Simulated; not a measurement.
# Zn3CdO: what a guessed cell relaxes into, part 3 of 3

The task: take a trial cell of Zn3CdO to zero force and stress.

DFT PBE, scalar-relativistic, plane waves, PAW. The steps go on from the part before.

## 6. Full relaxation

The end of the coarse run is made exact in the group found at a tolerance of 0.06 Å and reduced to its primitive cell.

The input, input.yaml:

```yaml
crystal:
  lattice:
    - [4.2915540562, 0.0, 0.0]
    - [0.0, 4.2915540562, 0.0]
    - [0.0, 0.0, 4.2915540562]
  atoms:
    - { symbol: Zn, position: [0.5, 0.0, 0.0] }
    - { symbol: Zn, position: [0.0, 0.5, 0.0] }
    - { symbol: Zn, position: [0.0, 0.0, 0.5] }
    - { symbol: Cd, position: [0.5, 0.5, 0.5] }
    - { symbol: O, position: [0.0, 0.0, 0.0] }
basis:
  ecutwfc: 420
kpoints:
  mp_grid: { grid: [10, 10, 10] }
hamiltonian:
  xc: pbe
scf:
  occupations: { method: gaussian, width: 0.1 }
output:
  forces: true
  stress: true
  eigenvalues: true
  write_density: true
  write_potential: true
  elf: true
  volumetric_format: npy
relax:
  adjacent_minimum: "off"
  f_tol: 0.01
  max_steps: 80
  cell: { stress_tol: 0.05 }
```

Started as:

```console
$ dft run input.yaml --threads 1 --pin off --max-ram 2560MiB --backend cpu --events-out ev --progress --plain --runs-dir out
```

The program printed:

```text
Warning: RAYON_NUM_THREADS=1 ignored (pool sized by the plan → 1); use --threads N
Engine: dft, x86_64-unknown-linux-gnu
Pseudopotentials: kind: paw
Pseudopotential: Zn, paw, valence charge 12, recommended cutoff 420 eV (normal), Zn.paw
Pseudopotential: Cd, paw, valence charge 20, recommended cutoff 420 eV (normal), Cd.paw
Pseudopotential: O, paw, valence charge 6, recommended cutoff 420 eV (normal), O.paw
Functional definition: PBE
  parameter kappa = 0.804
  parameter beta = 0.06672455060314922
  exchange = pbe_x(kappa = kappa, mu = beta*pi^2/3)
  correlation = pbe_c(beta = beta)
Crystal: 5 atoms, lattice volume = 79.039 Å³
Basis set: ecut = 420 eV, 1551 PW (Γ), exchange–correlation on 60×60×60 points (8 copies of the dense FFT grid, shifted against one another)
Bands: 38, of which v1, the nominal top of the filled ones, is band 31 counted from 1 (30 counted from 0)
Symmetry: 48 space group operations
Space group: Pm-3m (ITA 221), of the structure as read, at distance tolerance 4.3e-5 Å
k-points: 56 of 1000
Non-local potential: Zn, projectors of the file, l = 0: 2, l = 1: 2, l = 2: 3, l = 3: 1
Non-local potential: Cd, projectors of the file, l = 0: 3, l = 1: 2, l = 2: 2, l = 3: 1
Non-local potential: O, projectors of the file, l = 0: 2, l = 1: 2, l = 2: 1
PAW form: soft (Blöchl's): semilocal exchange-correlation on the pseudo side does not see the compensation charge
PAW one-centre angular grid: Zn, 590 points (default); XC on 64 Gauss nodes
PAW one-centre angular grid: Cd, 590 points (default); XC on 64 Gauss nodes
PAW one-centre angular grid: O, 110 points (default); XC on 64 Gauss nodes
Initial density: superposition of atomic densities (neutral atoms: chi_scale 0, normalization atom), corrected by the library's trained network
Initial wavefunctions: pseudopotential atomic-orbital guess
Functional: x = pbe(κ = 0.804, μ = 0.2195149727645171), c = pbe(β = 0.06672455060314922)
SCF iter   1: F=—  HF=-18776.993124 eV  |F-HF|=—  |Δ(HF+E_count)|=         —  Δρ=3.77e-3  dr2=1.93e-2  ethr=1.77e-3  ⟨swp⟩=6.8  Hψ=8253  notcnv=0  defer=4
preconditioner: auto → Kerker (q_TF=auto, 2.620 Å⁻¹)  [metal: Δε(μ)=0.025 eV  Ē_g=11.431 eV  σ=0.100 eV  W_gap=0.14  n_scr=26 (ndim 8)  ℏωp=30.7 eV  f_vac=0.000  D(μ)=2.44/eV (n_scr^D=18)]
SCF iter   2: F=—  HF=-18776.991567 eV  |F-HF|=—  |Δ(HF+E_count)|=   1.56e-3  Δρ=2.14e-3  dr2=7.93e-3  ethr=3.11e-5  ⟨swp⟩=1.7  Hψ=2644  notcnv=0  defer=8
SCF iter   3: F=—  HF=-18776.989754 eV  |F-HF|=—  |Δ(HF+E_count)|=   1.81e-3  Δρ=1.14e-3  dr2=1.62e-3  ethr=1.28e-5  ⟨swp⟩=2.3  Hψ=3221  notcnv=0  defer=8
SCF iter   4: F=—  HF=-18776.989133 eV  |F-HF|=—  |Δ(HF+E_count)|=   6.21e-4  Δρ=6.20e-4  dr2=2.54e-4  ethr=2.61e-6  ⟨swp⟩=2.0  Hψ=3210  notcnv=0  defer=8
SCF iter   5: F=—  HF=-18776.989052 eV  |F-HF|=—  |Δ(HF+E_count)|=   8.10e-5  Δρ=1.43e-4  dr2=2.58e-5  ethr=4.10e-7  ⟨swp⟩=2.0  Hψ=3242  notcnv=0  defer=8
SCF iter   6: F=—  HF=-18776.989047 eV  |F-HF|=—  |Δ(HF+E_count)|=   5.31e-6  Δρ=3.98e-5  dr2=2.43e-6  ethr=4.16e-8  ⟨swp⟩=2.0  Hψ=2168  notcnv=0  defer=8
SCF iter   7: F=—  HF=-18776.989046 eV  |F-HF|=—  |Δ(HF+E_count)|=   4.09e-7  Δρ=1.94e-5  dr2=2.96e-7  ethr=3.91e-9  ⟨swp⟩=2.4  Hψ=3525  notcnv=0  defer=8
SCF iter   8: F=-18776.989046 eV  HF=-18776.989046 eV  |F-HF|=5.12e-9  |Δ(HF+E_count)|=   9.83e-8  Δρ=4.29e-6  dr2=1.40e-8  ethr=1.61e-10  ⟨swp⟩=11.4  Hψ=14846  notcnv=0
SCF 1 converged in 8 iterations: F = -18776.989046 eV  dr2 = 1.40e-8
relax step   1: F+E_penalty+E_count = -18776.98904618 eV  Δ(F+E_penalty+E_count) = +0.000e0 eV  max|allowed force component| = 7.772e-29 eV/Å  Δτ_max = 0.0000 Å  P = +0.456 GPa  Ω = 79.039 Å³  (8 SCF iters, dr2 threshold 1.00e-7 eV, accepted)
Crystal: 5 atoms, lattice volume = 79.385 Å³
Initial density: handed on by an earlier stage of this run
Initial wavefunctions: those handed on with the density
iter 1 solved again at ethr=1.15e-7 eV; its pass at ethr=3.10e-3 eV (dr2=7.15e-5 eV) is discarded
SCF iter   1: F=—  HF=-18776.989138 eV  |F-HF|=—  |Δ(HF+E_count)|=         —  Δρ=1.94e-4  dr2=7.24e-5  ethr=1.15e-7  ⟨swp⟩=2.0  Hψ=9265  notcnv=0
preconditioner: auto → Kerker (q_TF=auto, 2.618 Å⁻¹)  [metal: Δε(μ)=0.021 eV  Ē_g=11.417 eV  σ=0.100 eV  W_gap=0.12  n_scr=26 (ndim 8)  ℏωp=30.6 eV  f_vac=0.000  D(μ)=2.49/eV (n_scr^D=18)]
SCF iter   2: F=—  HF=-18776.989133 eV  |F-HF|=—  |Δ(HF+E_count)|=   4.28e-6  Δρ=1.26e-4  dr2=3.82e-5  ethr=1.15e-7  ⟨swp⟩=1.0  Hψ=2128  notcnv=0
SCF iter   3: F=—  HF=-18776.989123 eV  |F-HF|=—  |Δ(HF+E_count)|=   1.04e-5  Δρ=6.55e-5  dr2=4.77e-6  ethr=6.16e-8  ⟨swp⟩=2.9  Hψ=3295  notcnv=0
SCF iter   4: F=—  HF=-18776.989121 eV  |F-HF|=—  |Δ(HF+E_count)|=   1.92e-6  Δρ=3.71e-5  dr2=7.12e-7  ethr=7.70e-9  ⟨swp⟩=2.0  Hψ=3405  notcnv=0
iter 5 did not close the SCF: its close was put off for the readings that it lacked (scf_convergence_deferred on its scf_iter line)
SCF iter   5: F=-18776.989121 eV  HF=-18776.989121 eV  |F-HF|=3.22e-8  |Δ(HF+E_count)|=   2.60e-7  Δρ=1.14e-5  dr2=8.84e-8  ethr=1.15e-9  ⟨swp⟩=2.0  Hψ=3301  notcnv=0
SCF iter   6: F=-18776.989121 eV  HF=-18776.989121 eV  |F-HF|=1.66e-9  |Δ(HF+E_count)|=   6.50e-9  Δρ=3.05e-6  dr2=5.78e-9  ethr=1.43e-10  ⟨swp⟩=5.5  Hψ=12957  notcnv=0
SCF 2 converged in 6 iterations: F = -18776.989121 eV  dr2 = 5.78e-9
relax step   2: F+E_penalty+E_count = -18776.98912070 eV  Δ(F+E_penalty+E_count) = -7.452e-5 eV  max|allowed force component| = 8.027e-30 eV/Å  Δτ_max = 0.0000 Å  P = +0.133 GPa  Ω = 79.385 Å³  energy of the carried Pulay correction = -5.593e-4 eV  (6 SCF iters, dr2 threshold 5.00e-7 eV, accepted)
Crystal: 5 atoms, lattice volume = 79.529 Å³
iter 1 solved again at ethr=2.02e-8 eV; its pass at ethr=3.10e-3 eV (dr2=1.25e-5 eV) is discarded
SCF iter   1: F=—  HF=-18776.988948 eV  |F-HF|=—  |Δ(HF+E_count)|=         —  Δρ=7.99e-5  dr2=1.25e-5  ethr=2.02e-8  ⟨swp⟩=2.0  Hψ=9258  notcnv=0
preconditioner: auto → Kerker (q_TF=auto, 2.617 Å⁻¹)  [metal: Δε(μ)=0.022 eV  Ē_g=11.407 eV  σ=0.100 eV  W_gap=0.12  n_scr=26 (ndim 8)  ℏωp=30.6 eV  f_vac=0.000  D(μ)=2.49/eV (n_scr^D=18)]
SCF iter   2: F=—  HF=-18776.988952 eV  |F-HF|=—  |Δ(HF+E_count)|=   3.93e-6  Δρ=5.24e-5  dr2=6.67e-6  ethr=2.02e-8  ⟨swp⟩=1.0  Hψ=2128  notcnv=0
SCF iter   3: F=—  HF=-18776.988950 eV  |F-HF|=—  |Δ(HF+E_count)|=   1.75e-6  Δρ=3.01e-5  dr2=8.78e-7  ethr=1.08e-8  ⟨swp⟩=2.7  Hψ=3305  notcnv=0
SCF iter   4: F=—  HF=-18776.988950 eV  |F-HF|=—  |Δ(HF+E_count)|=   3.80e-7  Δρ=1.44e-5  dr2=1.17e-7  ethr=1.42e-9  ⟨swp⟩=2.0  Hψ=3390  notcnv=0
iter 5 did not close the SCF: its close was put off for the readings that it lacked (scf_convergence_deferred on its scf_iter line)
SCF iter   5: F=-18776.988950 eV  HF=-18776.988950 eV  |F-HF|=5.71e-9  |Δ(HF+E_count)|=   3.81e-8  Δρ=4.58e-6  dr2=1.50e-8  ethr=1.89e-10  ⟨swp⟩=2.0  Hψ=3293  notcnv=0
SCF iter   6: F=-18776.988950 eV  HF=-18776.988950 eV  |F-HF|=3.06e-10  |Δ(HF+E_count)|=  8.99e-10  Δρ=1.29e-6  dr2=9.93e-10  ethr=2.42e-11  ⟨swp⟩=5.1  Hψ=12610  notcnv=0
SCF 3 converged in 6 iterations: F = -18776.988950 eV  dr2 = 9.93e-10
relax step   3: F+E_penalty+E_count = -18776.98894984 eV  Δ(F+E_penalty+E_count) = +1.709e-4 eV  max|allowed force component| = 4.586e-29 eV/Å  Δτ_max = 0.0000 Å  P = +0.002 GPa  Ω = 79.529 Å³  energy of the carried Pulay correction = -7.902e-4 eV  (6 SCF iters, dr2 threshold 4.41e-8 eV, accepted)
Initial wavefunctions: pseudopotential atomic-orbital guess (no wavefunctions were taken with the density)
iter 1 solved again at ethr=4.05e-8 eV; its pass at ethr=3.10e-3 eV (dr2=2.51e-5 eV) is discarded
SCF iter   1: F=—  HF=-18776.989418 eV  |F-HF|=—  |Δ(HF+E_count)|=         —  Δρ=2.48e-4  dr2=1.10e-6  ethr=4.05e-8  ⟨swp⟩=3.0  Hψ=14270  notcnv=0
preconditioner: auto → Kerker (q_TF=auto, 2.617 Å⁻¹)  [metal: Δε(μ)=0.022 eV  Ē_g=11.406 eV  σ=0.100 eV  W_gap=0.12  n_scr=26 (ndim 8)  ℏωp=30.6 eV  f_vac=0.000  D(μ)=2.49/eV (n_scr^D=18)]
SCF iter   2: F=—  HF=-18776.989623 eV  |F-HF|=—  |Δ(HF+E_count)|=   2.05e-4  Δρ=1.27e-4  dr2=3.64e-7  ethr=1.78e-9  ⟨swp⟩=2.0  Hψ=3633  notcnv=0
SCF iter   3: F=—  HF=-18776.989688 eV  |F-HF|=—  |Δ(HF+E_count)|=   6.42e-5  Δρ=1.80e-5  dr2=2.80e-8  ethr=5.87e-10  ⟨swp⟩=2.0  Hψ=3200  notcnv=0
SCF iter   4: F=—  HF=-18776.989689 eV  |F-HF|=—  |Δ(HF+E_count)|=   1.01e-6  Δρ=2.20e-6  dr2=2.96e-9  ethr=4.51e-11  ⟨swp⟩=2.0  Hψ=3553  notcnv=0
SCF iter   5: F=—  HF=-18776.989689 eV  |F-HF|=—  |Δ(HF+E_count)|=  8.55e-10  Δρ=5.19e-7  dr2=7.35e-11  ethr=4.77e-12  ⟨swp⟩=2.1  Hψ=3234  notcnv=0
SCF iter   6: F=-18776.989689 eV  HF=-18776.989689 eV  |F-HF|=1.64e-10  |Δ(HF+E_count)|=  1.09e-11  Δρ=3.27e-7  dr2=2.37e-11  ethr=1.00e-12  ⟨swp⟩=5.6  Hψ=9458  notcnv=0
SCF 4 converged in 6 iterations: F = -18776.989689 eV  dr2 = 2.37e-11
relax step   4: F+E_penalty+E_count = -18776.98968866 eV  Δ(F+E_penalty+E_count) = -7.388e-4 eV  max|allowed force component| = 7.931e-29 eV/Å  Δτ_max = 0.0000 Å  P = +0.010 GPa  Ω = 79.529 Å³  stress off target by 9.88e-3 GPa  SCF on the basis re-selected at this cell (its energy is not comparable with the rows above)  (6 SCF iters)
basis re-selected at this cell: Δ(F+E_penalty+E_count) = -7.388e-4 eV, ΔP = +0.008 GPa vs the last step (what re-selecting the basis moved, of the pressure what is left beyond the Pulay correction that the steps carried, after the strain that the cell walked since its last selection, with what the two solves' SCF thresholds leave and, on support functions, any second-order correction that the steps lacked; it is no measure of the basis error at this ecutwfc). This SCF's stress stands 9.88e-3 GPa from its target on what of the cell is left free (relax.cell.stress_tol is 5.00e-2 GPa) and its largest allowed force component is 7.93e-29 eV/Å (relax.f_tol is 1.00e-2 eV/Å): within both
SCF converged after 6 iterations
Free energy (F): -18776.989689 eV
Harris-Foulkes:  -18776.989689 eV  (|F-HF|=1.64e-10)
Internal energy: -18776.977221 eV  (E = F + TS)
E sigma→0 (E₀):  -18776.983455 eV
Entropy (-TS):   -0.012468 eV (-2.494 meV/atom)
Fermi energy:    10.946027 eV
--- Per-component energies (eV) ---
  E_band       = -308.386017
  E_kinetic    = 1069.923913
  E_local      = -8184.545232  (includes V_loc(G=0)·N_el)
  E_nonlocal   = 1926.802131
  E_hartree    = 3560.042556
  E_xc         = -659.497691
  E_vxc        = -468.365938  (∫ρ·V_xc dr)
  E_paw        = -9727.820690  (= ΣΔE_a)
  E_vpaw       = -1772.287450  (= ΣTr[D̂ρ^β])
  E_aug_tail   = 0.001128  (compensation charges beyond the density's cutoff)
  E_ewald      = -6761.883336
  E_smearing   = -0.012468  (= −TS)
  E_closure    = -0.000000  (closes the sum)
  Σ components = -18776.989689   (vs F -18776.989689, Δ=0.00e0)
--- Forces (eV/Å), atoms counted from 1 ---
  atom   1  Zn    -0.00000000     0.00000000     0.00000000
  atom   2  Zn    -0.00000000    -0.00000000     0.00000000
  atom   3  Zn     0.00000000    -0.00000000     0.00000000
  atom   4  Cd     0.00000000     0.00000000    -0.00000000
  atom   5  O     -0.00000000    -0.00000000     0.00000000
  max |Σ_I F_I| component: 1.08e-28 eV/Å
--- Stress (GPa, compression-positive) ---
        0.009883       0.000000       0.000000
        0.000000       0.009883      -0.000000
        0.000000      -0.000000       0.009883
  P = ⅓ Tr σ = 0.0099 GPa (0.099 kbar)
--- Band table (eV; the first three rows and the last of 56) ---
  k-point 0: bands = ["-91.8896", "-52.9322", "-52.9322", "-52.9322", "-8.7152", "1.9642", "1.9642", "2.0726", "2.0726", "2.0726", "2.5590", "3.3515", "3.3515", "3.3515", "3.5107", "3.5107", "3.7598", "3.7598", "3.7598", "3.8314", "3.8314", "3.8510", "3.9751", "3.9751", "3.9751", "4.9065", "5.1723", "5.1723", "5.1723", "11.2460", "11.2460", "12.1559", "12.1559", "12.1559", "14.7216", "17.2979", "17.2979", "17.2979"]
  k-point 1: bands = ["-91.8896", "-52.9322", "-52.9322", "-52.9322", "-8.7055", "1.9740", "1.9812", "2.0764", "2.0773", "2.0773", "2.6086", "3.3484", "3.3530", "3.3530", "3.5003", "3.5172", "3.7209", "3.7358", "3.7358", "3.7590", "3.8285", "3.8430", "3.9282", "3.9282", "3.9751", "4.5422", "5.2513", "5.2513", "5.5923", "10.7188", "11.2826", "12.2022", "12.2022", "12.4789", "15.2332", "16.8750", "17.0771", "17.0771"]
  k-point 2: bands = ["-91.8896", "-52.9322", "-52.9322", "-52.9322", "-8.6799", "2.0000", "2.0224", "2.0863", "2.0898", "2.0898", "2.7463", "3.3401", "3.3576", "3.3576", "3.3824", "3.4909", "3.5360", "3.6640", "3.6640", "3.7569", "3.8142", "3.8265", "3.8367", "3.8367", "3.9751", "4.2791", "5.4362", "5.4362", "6.0221", "9.8610", "11.3884", "12.3280", "12.3280", "13.0706", "16.0428", "16.4079", "16.5635", "16.5635"]
  k-point 55: bands = ["-91.8896", "-52.9323", "-52.9323", "-52.9323", "-8.4107", "1.7473", "1.7473", "1.7473", "2.2807", "2.2807", "2.5005", "2.5005", "2.5005", "3.0678", "3.4774", "3.4774", "3.4774", "3.7501", "3.7501", "3.7501", "3.7576", "3.7576", "3.9028", "3.9028", "3.9028", "6.1287", "6.1287", "6.1287", "8.5125", "8.5125", "8.5125", "9.5585", "12.7062", "12.7062", "12.7062", "14.4419", "21.8187", "21.8187"]
--- Relaxed structure (3 steps of the walk, 3 accepted, 1 SCFs on fresh bases) ---
  F+E_penalty+E_count = -18776.98968866 eV   max|allowed force component| = 7.931e-29 eV/Å   (the final SCF, on the basis selected at the relaxed cell)
  cell:  # Å, volume = 79.5285 Å³
    - [4.300388418174879, -3.209883240645393e-35, 3.209883240645393e-35]
    - [-9.62964972193618e-35, 4.300388418174879, 0.0]
    - [0.0, 0.0, 4.300388418174879]
  atoms:
    - { symbol: Zn, position: [0.5000000000000001, 2.8632598169120365e-37, -1.7530162142783635e-38] }
    - { symbol: Zn, position: [4.674709910535832e-38, 0.5000000000000001, -1.7530162139382396e-38] }
    - { symbol: Zn, position: [-1.8698839614592933e-37, -2.045185583387122e-38, 0.5000000000000001] }
    - { symbol: Cd, position: [0.5000000000000001, 0.5000000000000001, 0.5000000000000001] }
    - { symbol: O, position: [2.8048259441616936e-37, 2.5710904478287924e-37, -4.674709904175435e-38] }
```

Run time: 42 s. Hardware: 1 thread of Intel Xeon at 2.70GHz, shared host; peak memory 0.47 GiB.

The steps of the relaxation:

```
step  E - E(step 1) (eV/cell)  largest force component (eV/Å)  pressure (GPa)  volume (Å³)
   1                   0.0000                          0.0000            0.46        79.04
   2                  -0.0001                          0.0000            0.13        79.39
   3                   0.0001                          0.0000            0.00        79.53
   4                  -0.0006                          0.0000            0.01        79.53
```

Step 1 is the start. Step 4 repeats the geometry before it on a plane-wave basis chosen anew for that cell, so its energy need not be comparable with the rows above.

|  | before | after | change |
| --- | --- | --- | --- |
| a (Å) | 4.292 | 4.300 | +0.2 % |
| b (Å) | 4.292 | 4.300 | +0.2 % |
| c (Å) | 4.292 | 4.300 | +0.2 % |
| volume (Å³/atom) | 15.81 | 15.91 | +0.6 % |
| shortest distance (Å) | 2.146 | 2.150 | +0.2 % |
| space group (0.01 Å) | Pm-3m | Pm-3m | same |

Forces and stress were held to the start's 48 operations: a distortion of lower symmetry was not tested.

Density in a lattice plane of the grid's cell (edges 4.30 and 4.30 Å, at 0.000 of the third edge), which holds Zn and O.

Values in e/Å³, 12 rows by 12 columns:
```
 4.95  2.90  0.82  0.34  0.75  4.34 12.87  4.34  0.75  0.34  0.82  2.90
 1.26  0.82  0.35  0.20  0.30  0.74  1.22  0.74  0.30  0.20  0.35  0.82
 0.44  0.34  0.20  0.14  0.15  0.20  0.25  0.20  0.15  0.14  0.20  0.34
 1.23  0.75  0.30  0.15  0.11  0.11  0.12  0.11  0.11  0.15  0.30  0.75
12.87  4.34  0.74  0.20  0.11  0.09  0.10  0.09  0.11  0.20  0.74  4.34
46.06 12.87  1.22  0.25  0.12  0.10  0.11  0.10  0.12  0.25  1.22 12.87
12.87  4.34  0.74  0.20  0.11  0.09  0.10  0.09  0.11  0.20  0.74  4.34
 1.23  0.75  0.30  0.15  0.11  0.11  0.12  0.11  0.11  0.15  0.30  0.75
 0.44  0.34  0.20  0.14  0.15  0.20  0.25  0.20  0.15  0.14  0.20  0.34
 1.26  0.82  0.35  0.20  0.30  0.74  1.22  0.74  0.30  0.20  0.35  0.82
 4.95  2.90  0.82  0.34  0.75  4.34 12.87  4.34  0.75  0.34  0.82  2.90
 7.73  4.95  1.26  0.44  1.23 12.87 46.06 12.87  1.23  0.44  1.26  4.95
```
Columns run along the first of these edges and rows up along the second, over one cell in 12 and 12 even steps from the bottom left corner. Atoms in the plane (fractional): Zn at (0.50, 1.00), Zn at (1.00, 0.50), O at (0.00, 1.00).

ELF in the same plane.

Ten even steps from '0' (0.00) to '9' (0.80):
```
679985211000000011258997
999974211100000111247999
999753111211111211135799
665432111222222211123456
222211112222222221111222
111111122222222222111111
111111222333333322211111
000122223333333332222100
000012223333333332221000
000012223333333332221000
000012223333333332221000
000122223333333332222100
111111222333333322211111
111111122222222222111111
222211112222222221111222
665432111222222211123456
999753111211111211135799
999974211100000111247999
679985211000000011258997
358995211000000011259985
```
Columns run along the first of these edges and rows up along the second, over one cell in 24 and 20 even steps from the bottom left corner. Atoms in the plane (fractional): Zn at (0.50, 1.00), Zn at (1.00, 0.50), O at (0.00, 1.00).

Both are smooth fields of the valence electrons: close to the nuclei they are not physical.

Maxima of ELF outside the ion cores: 0.82 in the shell around O, 0.6 Å from O.

## 7. Outcome

The summary covers parts 1 to 3. Changes of volume or cell count from the first structure of part 1.

| quantity | value |
| --- | --- |
| symmetry at the end (tolerance 0.05 Å) | space group Pm-3m (No. 221) |
| conventional cell | a = 4.300 Å, b = 4.300 Å, c = 4.300 Å, α = 90.00°, β = 90.00°, γ = 90.00° |
| volume | 15.91 Å³/atom |
| energy over the elements (uncorrected; H, N, O, F and Cl as molecules) | -0.09 eV/atom |
| gap on the mesh | none (metal) |

The space group Pm-3m (No. 221) is kept, and the volume per atom shrinks by 12.2 % from the first guess. It lies below the elements, which doesn't yet make it stable: competing phases were not computed in this session. No finished test with a distortion of lower symmetry is shown, so the end may be a saddle point. A spin-polarised run here lost its starting moments, which speaks against magnetism, though one start doesn't rule it out. Other magnetic orders were not searched.
